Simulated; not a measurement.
# Zn: candidate structures

Which of 2 starting structures gives the lowest energy for Zn? Each is relaxed alike.

Computed with an electronic-structure code (DFT PBE, scalar-relativistic, plane waves, PAW, unless a step's input says otherwise).

## Step 1: Starting point

It takes space group P6_3/mmc (No. 194, hexagonal). Conventional cell: a = 2.854 Å, b = 2.854 Å, c = 9.204 Å, α = 90.00°, β = 90.00°, γ = 120.00°. Around Zn (site symmetry -3m) lie 12 Zn at 2.83 to 2.85 Å. Zn (site symmetry -6m2) is surrounded by 12 Zn at 2.83 to 2.85 Å.

As a file:

```xyz
4
Lattice="2.8539 0.0000 0.0000 -1.4269 2.4715 0.0000 0.0000 0.0000 9.2043" Properties=species:S:1:pos:R:3 pbc="T T T"
Zn    0.0000    0.0000    0.0000
Zn    0.0000    0.0000    4.6022
Zn    0.0000    1.6477    6.9032
Zn    1.4269    0.8238    2.3011
```

This is candidate A: dhcp type (P6_3/mmc, No. 194).

## Step 2: Quick check of gap, pressure and forces (candidate A)

input.yaml reads:

```yaml
crystal:
  lattice:
    - [2.8538749427, 0.0, 0.0]
    - [-1.4269374713, 2.4715281996, 0.0]
    - [0.0, 0.0, 9.2043099678]
  atoms:
    - { symbol: Zn, position: [0.0, 0.0, 0.0] }
    - { symbol: Zn, position: [0.0, 0.0, 0.5] }
    - { symbol: Zn, position: [0.3333333333, 0.6666666667, 0.75] }
    - { symbol: Zn, position: [0.6666666667, 0.3333333333, 0.25] }
basis:
  ecutwfc: 420
kpoints:
  mp_grid: { grid: [9, 9, 2] }
hamiltonian:
  xc: pbe
scf:
  occupations: { method: gaussian, width: 0.1 }
  lower_state_search: "off"
output:
  forces: true
  stress: true
  eigenvalues: true
```

What it wrote, shortened:

```text
[...]
SCF converged after 6 iterations
Free energy (F): -13275.956783 eV
[...]
E sigma→0 (E₀):  -13275.953508 eV
Entropy (-TS):   -0.006550 eV (-1.637 meV/atom)
Fermi energy:    10.047054 eV
[...]
--- Forces (eV/Å), atoms counted from 1 ---
  atom   1  Zn     0.00000000     0.00000000     0.00000000
  atom   2  Zn     0.00000000     0.00000000     0.00000000
  atom   3  Zn    -0.00000000     0.00000000     0.00000000
  atom   4  Zn     0.00000000     0.00000000    -0.00000000
[...]
--- Stress (GPa, compression-positive) ---
       -3.221470       0.000000      -0.000000
       -0.000000      -3.221470       0.000000
       -0.000000       0.000000      -5.825044
  P = ⅓ Tr σ = -4.0893 GPa (-40.893 kbar)
--- Band table (eV; the first three rows and the last of 24) ---
  k-point 0: bands = ["0.2243", "1.7499", "1.7558", "2.0005", "2.6154", "2.6154", "2.6189", "2.6189", "2.6379", "2.7009", "2.7009", "2.7095", "2.7095", "2.8367", "2.8408", "2.8875", "2.8875", "3.0000", "3.0000", "3.0652", "3.0652", "3.1962", "3.1962", "7.5087", "8.7401", "17.2823", [...]
[...]
```

It took 2.5 s on 1 thread of an Arm CPU, shared host; peak memory 0.32 GiB.

Read-out: pressure -4.1 GPa, largest force 0.00 eV/Å, gap on this mesh none (metal). With stress or forces this large, a rough relaxation on a coarse mesh goes ahead of the careful one.

## Step 3: Coarse relaxation (candidate A)

Edit input.yaml of step 2 so:

```diff
@@ -23 +23,6 @@
   eigenvalues: true
+relax:
+  adjacent_minimum: "off"
+  f_tol: 0.04
+  max_steps: 70
+  cell: { stress_tol: 0.4 }
```

What it wrote:

```text
Warning: RAYON_NUM_THREADS=1 ignored (pool sized by the plan → 1); use --threads N
Engine: dft, aarch64-unknown-linux-gnu
Pseudopotentials: kind: paw
Pseudopotential: Zn, paw, valence charge 12, recommended cutoff 420 eV (normal), Zn.paw
Functional definition: PBE
  parameter kappa = 0.804
  parameter beta = 0.06672455060314922
  exchange = pbe_x(kappa = kappa, mu = beta*pi^2/3)
  correlation = pbe_c(beta = beta)
Crystal: 4 atoms, lattice volume = 64.922 Å³
Basis set: ecut = 420 eV, 1255 PW (Γ), exchange–correlation on 40×40×128 points (8 copies of the dense FFT grid, shifted against one another)
Bands: 29, of which v1, the nominal top of the filled ones, is band 24 counted from 1 (23 counted from 0)
Symmetry: 24 space group operations
Space group: P63/mmc (ITA 194), of the structure as read, at distance tolerance 4.0e-5 Å
k-points: 24 of 162
Non-local potential: Zn, projectors of the file, l = 0: 2, l = 1: 2, l = 2: 3, l = 3: 1
PAW form: soft (Blöchl's): semilocal exchange-correlation on the pseudo side does not see the compensation charge
PAW one-centre angular grid: Zn, 590 points (default); XC on 64 Gauss nodes
Initial density: superposition of atomic densities (neutral atoms: chi_scale 0, normalization atom), corrected by the library's trained network
Initial wavefunctions: pseudopotential atomic-orbital guess
Functional: x = pbe(κ = 0.804, μ = 0.2195149727645171), c = pbe(β = 0.06672455060314922)
SCF iter   1: F=—  HF=-13275.957659 eV  |F-HF|=—  |Δ(HF+E_count)|=         —  Δρ=2.02e-3  dr2=2.27e-3  ethr=1.77e-3  ⟨swp⟩=6.1  Hψ=2931  notcnv=0
preconditioner: auto → none  [insulator: Δε(μ)=0.139 eV  Ē_g=10.916 eV  σ=0.100 eV  W_gap=0.58  n_scr=12 (ndim 8)  ℏωp=31.9 eV  f_vac=0.000  D(μ)=1.31/eV (n_scr^D=4)  ε∞_Penn≈9.6]
SCF iter   2: F=—  HF=-13275.957104 eV  |F-HF|=—  |Δ(HF+E_count)|=   5.55e-4  Δρ=1.70e-3  dr2=8.93e-4  ethr=4.74e-6  ⟨swp⟩=2.0  Hψ=1462  notcnv=0  defer=1
SCF iter   3: F=—  HF=-13275.956716 eV  |F-HF|=—  |Δ(HF+E_count)|=   3.88e-4  Δρ=4.86e-4  dr2=7.90e-5  ethr=1.86e-6  ⟨swp⟩=2.0  Hψ=1198  notcnv=0  defer=1
SCF iter   4: F=—  HF=-13275.956785 eV  |F-HF|=—  |Δ(HF+E_count)|=   6.84e-5  Δρ=1.51e-4  dr2=1.01e-5  ethr=1.65e-7  ⟨swp⟩=2.0  Hψ=1243  notcnv=0  defer=1
SCF iter   5: F=—  HF=-13275.956784 eV  |F-HF|=—  |Δ(HF+E_count)|=   5.71e-7  Δρ=8.87e-5  dr2=4.68e-6  ethr=2.11e-8  ⟨swp⟩=2.0  Hψ=1254  notcnv=0  defer=1
SCF iter   6: F=-13275.956783 eV  HF=-13275.956783 eV  |F-HF|=8.10e-9  |Δ(HF+E_count)|=   1.48e-6  Δρ=9.65e-6  dr2=4.83e-8  ethr=2.08e-10  ⟨swp⟩=5.5  Hψ=3704  notcnv=0
SCF 1 converged in 6 iterations: F = -13275.956783 eV  dr2 = 4.83e-8
relax step   1: F+E_penalty+E_count = -13275.95678276 eV  Δ(F+E_penalty+E_count) = +0.000e0 eV  max|allowed force component| = 2.035e-16 eV/Å  Δτ_max = 0.0000 Å  P = -4.089 GPa  Ω = 64.922 Å³  (6 SCF iters, dr2 threshold 1.00e-7 eV, accepted)
Crystal: 4 atoms, lattice volume = 61.048 Å³
Basis set: ecut = 420 eV, 1193 PW (Γ), exchange–correlation on 40×40×128 points (8 copies of the dense FFT grid, shifted against one another)
Initial density: handed on by an earlier stage of this run
Initial wavefunctions: those handed on with the density
iter 1 solved again at ethr=2.84e-5 eV; its pass at ethr=3.10e-3 eV (dr2=1.36e-2 eV) is discarded
SCF iter   1: F=—  HF=-13276.027601 eV  |F-HF|=—  |Δ(HF+E_count)|=         —  Δρ=5.98e-3  dr2=1.46e-2  ethr=2.84e-5  ⟨swp⟩=1.9  Hψ=3991  notcnv=0
preconditioner: auto → none  [insulator: Δε(μ)=0.195 eV  Ē_g=11.154 eV  σ=0.100 eV  W_gap=0.73  n_scr=12 (ndim 8)  ℏωp=32.9 eV  f_vac=0.000  D(μ)=0.75/eV (n_scr^D=4)  ε∞_Penn≈9.7]
SCF iter   2: F=—  HF=-13276.024467 eV  |F-HF|=—  |Δ(HF+E_count)|=   3.13e-3  Δρ=2.47e-3  dr2=1.59e-3  ethr=2.84e-5  ⟨swp⟩=2.0  Hψ=1332  notcnv=0
SCF iter   3: F=—  HF=-13276.022843 eV  |F-HF|=—  |Δ(HF+E_count)|=   1.62e-3  Δρ=7.36e-4  dr2=2.89e-4  ethr=3.32e-6  ⟨swp⟩=2.0  Hψ=1291  notcnv=0
SCF iter   4: F=—  HF=-13276.022727 eV  |F-HF|=—  |Δ(HF+E_count)|=   1.16e-4  Δρ=9.51e-5  dr2=4.19e-6  ethr=6.03e-7  ⟨swp⟩=2.3  Hψ=1285  notcnv=0
SCF iter   5: F=—  HF=-13276.022731 eV  |F-HF|=—  |Δ(HF+E_count)|=   3.55e-6  Δρ=1.24e-4  dr2=7.98e-6  ethr=8.33e-10  ⟨swp⟩=8.0  Hψ=4077  notcnv=0
SCF iter   6: F=-13276.022728 eV  HF=-13276.022728 eV  |F-HF|=5.81e-8  |Δ(HF+E_count)|=   2.97e-6  Δρ=8.51e-6  dr2=3.14e-8  ethr=8.33e-10  ⟨swp⟩=4.6  Hψ=3474  notcnv=0
SCF 2 converged in 6 iterations: F = -13276.022728 eV  dr2 = 3.14e-8
relax step   2: F+E_penalty+E_count = -13276.02272763 eV  Δ(F+E_penalty+E_count) = -6.594e-2 eV  max|allowed force component| = 3.007e-16 eV/Å  Δτ_max = 0.0000 Å  P = -0.395 GPa  Ω = 61.048 Å³  energy of the carried Pulay correction = +2.850e-3 eV  (6 SCF iters, dr2 threshold 4.00e-7 eV, accepted)
Crystal: 4 atoms, lattice volume = 60.559 Å³
iter 1 solved again at ethr=9.38e-7 eV; its pass at ethr=3.10e-3 eV (dr2=4.50e-4 eV) is discarded
SCF iter   1: F=—  HF=-13276.024303 eV  |F-HF|=—  |Δ(HF+E_count)|=         —  Δρ=8.27e-4  dr2=3.09e-4  ethr=9.38e-7  ⟨swp⟩=3.0  Hψ=3907  notcnv=0
preconditioner: auto → none  [insulator: Δε(μ)=0.244 eV  Ē_g=11.268 eV  σ=0.100 eV  W_gap=0.76  n_scr=12 (ndim 8)  ℏωp=33.1 eV  f_vac=0.000  D(μ)=0.75/eV (n_scr^D=4)  ε∞_Penn≈9.6]
SCF iter   2: F=—  HF=-13276.024242 eV  |F-HF|=—  |Δ(HF+E_count)|=   6.07e-5  Δρ=3.87e-4  dr2=3.74e-5  ethr=6.44e-7  ⟨swp⟩=2.0  Hψ=1229  notcnv=0
SCF iter   3: F=—  HF=-13276.024211 eV  |F-HF|=—  |Δ(HF+E_count)|=   3.15e-5  Δρ=1.18e-4  dr2=8.11e-6  ethr=7.78e-8  ⟨swp⟩=2.0  Hψ=1263  notcnv=0
SCF iter   4: F=-13276.024209 eV  HF=-13276.024209 eV  |F-HF|=1.25e-9  |Δ(HF+E_count)|=   2.16e-6  Δρ=2.37e-5  dr2=2.06e-7  ethr=8.33e-10  ⟨swp⟩=3.8  Hψ=3445  notcnv=0
SCF 3 converged in 4 iterations: F = -13276.024209 eV  dr2 = 2.06e-7
relax step   3: F+E_penalty+E_count = -13276.02420857 eV  Δ(F+E_penalty+E_count) = -1.481e-3 eV  max|allowed force component| = 9.946e-17 eV/Å  Δτ_max = 0.0000 Å  P = +0.089 GPa  Ω = 60.559 Å³  energy of the carried Pulay correction = +3.220e-3 eV  (4 SCF iters, dr2 threshold 4.00e-7 eV, accepted)
Basis set: ecut = 420 eV, 1193 PW (Γ), exchange–correlation on 40×40×120 points (8 copies of the dense FFT grid, shifted against one another)
Initial wavefunctions: pseudopotential atomic-orbital guess (no wavefunctions were taken with the density)
iter 1 solved again at ethr=2.08e-9 eV; its pass at ethr=3.10e-3 eV (dr2=9.96e-7 eV) is discarded
SCF iter   1: F=—  HF=-13276.021364 eV  |F-HF|=—  |Δ(HF+E_count)|=         —  Δρ=1.24e-4  dr2=3.07e-6  ethr=2.08e-9  ⟨swp⟩=4.0  Hψ=5288  notcnv=0
eigensolver tolerance schedule calibrated: the retry pair's looser diagonalisation under-reported the residual by θ = 0.68 (0.11/decade); ethr = c·dr2/N_el runs at the constant in force after the calibration composes with the one it found (an armed cap, an earlier calibration), c = 8.4e-2
preconditioner: auto → none  [insulator: Δε(μ)=0.244 eV  Ē_g=11.278 eV  σ=0.100 eV  W_gap=0.76  n_scr=12 (ndim 8)  ℏωp=33.1 eV  f_vac=0.000  D(μ)=0.74/eV (n_scr^D=4)  ε∞_Penn≈9.6]
SCF iter   2: F=—  HF=-13276.021360 eV  |F-HF|=—  |Δ(HF+E_count)|=   3.86e-6  Δρ=1.84e-4  dr2=1.01e-5  ethr=2.08e-9  ⟨swp⟩=3.3  Hψ=1670  notcnv=0
SCF iter   3: F=—  HF=-13276.021360 eV  |F-HF|=—  |Δ(HF+E_count)|=   9.96e-8  Δρ=4.58e-5  dr2=7.21e-7  ethr=2.08e-9  ⟨swp⟩=2.0  Hψ=1277  notcnv=0
SCF iter   4: F=—  HF=-13276.021359 eV  |F-HF|=—  |Δ(HF+E_count)|=   8.02e-7  Δρ=7.62e-6  dr2=1.68e-8  ethr=1.25e-9  ⟨swp⟩=2.0  Hψ=1277  notcnv=0
SCF iter   5: F=—  HF=-13276.021359 eV  |F-HF|=—  |Δ(HF+E_count)|=   1.13e-8  Δρ=4.95e-6  dr2=9.17e-9  ethr=2.93e-11  ⟨swp⟩=2.0  Hψ=1271  notcnv=0
SCF iter   6: F=-13276.021359 eV  HF=-13276.021359 eV  |F-HF|=1.46e-11  |Δ(HF+E_count)|=  3.17e-10  Δρ=1.56e-7  dr2=1.17e-11  ethr=4.46e-12  ⟨swp⟩=3.1  Hψ=3126  notcnv=0
SCF 4 converged in 6 iterations: F = -13276.021359 eV  dr2 = 1.17e-11
relax step   4: F+E_penalty+E_count = -13276.02135917 eV  Δ(F+E_penalty+E_count) = +2.849e-3 eV  max|allowed force component| = 1.226e-16 eV/Å  Δτ_max = 0.0000 Å  P = +0.063 GPa  Ω = 60.559 Å³  stress off target by 1.57e-1 GPa  SCF on the basis re-selected at this cell (its energy is not comparable with the rows above)  (6 SCF iters)
basis re-selected at this cell: Δ(F+E_penalty+E_count) = +2.849e-3 eV, ΔP = -0.026 GPa vs the last step (what re-selecting the basis moved, of the pressure what is left beyond the Pulay correction that the steps carried, after the strain that the cell walked since its last selection, with what the two solves' SCF thresholds leave and, on support functions, any second-order correction that the steps lacked; it is no measure of the basis error at this ecutwfc). The dense FFT grid was sized anew with the basis: this SCF ran on 20×20×60 points, the steps before it on 20×20×64, so part of this shift can come from that change (see relax.cell in the input reference). This SCF's stress stands 1.57e-1 GPa from its target on what of the cell is left free (relax.cell.stress_tol is 4.00e-1 GPa) and its largest allowed force component is 1.23e-16 eV/Å (relax.f_tol is 4.00e-2 eV/Å): within both
SCF converged after 6 iterations
Free energy (F): -13276.021359 eV
Harris-Foulkes:  -13276.021359 eV  (|F-HF|=1.46e-11)
Internal energy: -13276.017636 eV  (E = F + TS)
E sigma→0 (E₀):  -13276.019498 eV
Entropy (-TS):   -0.003723 eV (-0.931 meV/atom)
Fermi energy:    11.126183 eV
--- Per-component energies (eV) ---
  E_band       = 200.094488
  E_kinetic    = 523.807215
  E_local      = -6113.335815  (includes V_loc(G=0)·N_el)
  E_nonlocal   = 2442.876412
  E_hartree    = 2562.406230
  E_xc         = -550.713301
  E_vxc        = -210.259266  (∫ρ·V_xc dr)
  E_paw        = -7299.694421  (= ΣΔE_a)
  E_vpaw       = -1567.804905  (= ΣTr[D̂ρ^β])
  E_aug_tail   = -0.001380  (compensation charges beyond the density's cutoff)
  E_ewald      = -4841.362575
  E_smearing   = -0.003723  (= −TS)
  E_closure    = 0.000000  (closes the sum)
  Σ components = -13276.021359   (vs F -13276.021359, Δ=0.00e0)
--- Forces (eV/Å), atoms counted from 1 ---
  atom   1  Zn     0.00000000     0.00000000     0.00000000
  atom   2  Zn     0.00000000     0.00000000     0.00000000
  atom   3  Zn    -0.00000000    -0.00000000     0.00000000
  atom   4  Zn     0.00000000     0.00000000    -0.00000000
  max |Σ_I F_I| component: 2.78e-17 eV/Å
--- Stress (GPa, compression-positive) ---
        0.156662      -0.000000       0.000000
       -0.000000       0.156662       0.000000
        0.000000       0.000000      -0.125134
  P = ⅓ Tr σ = 0.0627 GPa (0.627 kbar)
--- Band table (eV; the first three rows and the last of 24) ---
  k-point 0: bands = ["0.6965", "2.3737", "2.3791", "2.7455", "3.4517", "3.4517", "3.4609", "3.4609", "3.5061", "3.5632", "3.5632", "3.5691", "3.5691", "3.6415", "3.6470", "3.7647", "3.7647", "3.8930", "3.8930", "3.9752", "3.9752", "4.1270", "4.1270", "8.3144", "10.0257", "18.9145", "18.9171", "25.6658", "25.6658"]
  k-point 1: bands = ["1.1804", "1.1804", "2.7617", "2.7617", "3.4685", "3.4685", "3.4945", "3.4945", "3.4945", "3.4945", "3.5132", "3.5132", "3.5132", "3.5132", "3.8300", "3.8300", "3.8300", "3.8300", "4.0647", "4.0647", "4.0647", "4.0647", "5.6105", "5.6105", "13.6903", "13.6903", "24.8723", "24.8723", "26.0277"]
  k-point 2: bands = ["1.0194", "2.6124", "2.6182", "2.8442", "3.3735", "3.4180", "3.4519", "3.4559", "3.4810", "3.4956", "3.5199", "3.6005", "3.6252", "3.6302", "3.6596", "3.7271", "3.7322", "3.9082", "3.9581", "3.9724", "4.1346", "4.1765", "4.1937", "8.8146", "10.2249", "19.1924", "19.2007", "21.9167", "23.7020"]
  k-point 23: bands = ["3.0456", "3.0456", "3.1621", "3.1621", "3.2779", "3.2779", "3.3638", "3.3638", "3.5144", "3.5144", "3.5272", "3.5272", "3.7849", "3.7849", "3.8951", "3.8951", "4.0788", "4.0788", "4.1298", "4.1298", "10.4740", "10.4740", "10.7179", "10.7179", "10.7943", "10.7943", "14.1526", "14.1526", "14.3728"]
--- Relaxed structure (3 steps of the walk, 3 accepted, 1 SCFs on fresh bases) ---
  F+E_penalty+E_count = -13276.02135917 eV   max|allowed force component| = 1.226e-16 eV/Å   (the final SCF, on the basis selected at the relaxed cell)
  cell:  # Å, volume = 60.5585 Å³
    - [2.7990426400440493, -2.8312902269937144e-11, -2.615026487927173e-18]
    - [-1.399521319997505, 2.4240420325681655, 1.3075132439406737e-18]
    - [-8.433976558947392e-18, -2.1171049001828766e-32, 8.925355922015106]
  atoms:
    - { symbol: Zn, position: [4.261962098393937e-34, 3.912467300220067e-34, 9.895411744274723e-35] }
    - { symbol: Zn, position: [5.7777898331617076e-34, 2.7435974014404854e-34, 0.5] }
    - { symbol: Zn, position: [0.3333333333333333, 0.6666666666666666, 0.75] }
    - { symbol: Zn, position: [0.6666666666666667, 0.33333333333333326, 0.25] }
```

Wall time 11 s (1 thread of an Arm CPU, shared host); peak memory 0.33 GiB.

Step by step:

| step | energy from step 1 (eV/cell) | largest force component (eV/Å) | pressure (GPa) | volume (Å³) |
| --- | --- | --- | --- | --- |
| 1 | 0.0000 | 0.0000 | -4.09 | 64.92 |
| 2 | -0.0659 | 0.0000 | -0.40 | 61.05 |
| 3 | -0.0674 | 0.0000 | 0.09 | 60.56 |
| 4 | -0.0646 | 0.0000 | 0.06 | 60.56 |

Step 1 is the start. Step 4 repeats the geometry before it on a plane-wave basis chosen anew for that cell, so its energy need not be comparable with the rows above.

|  | before | after | change |
| --- | --- | --- | --- |
| a (Å) | 2.854 | 2.799 | -1.9 % |
| b (Å) | 2.854 | 2.799 | -1.9 % |
| c (Å) | 9.204 | 8.925 | -3.0 % |
| volume (Å³/atom) | 16.23 | 15.14 | -6.7 % |
| shortest distance (Å) | 2.830 | 2.755 | -2.7 % |
| space group (0.01 Å) | P6_3/mmc | P6_3/mmc | same |

Forces and stress were held to the start's 24 operations: a distortion of lower symmetry was not tested.

(Continued in part 2 of 4.)
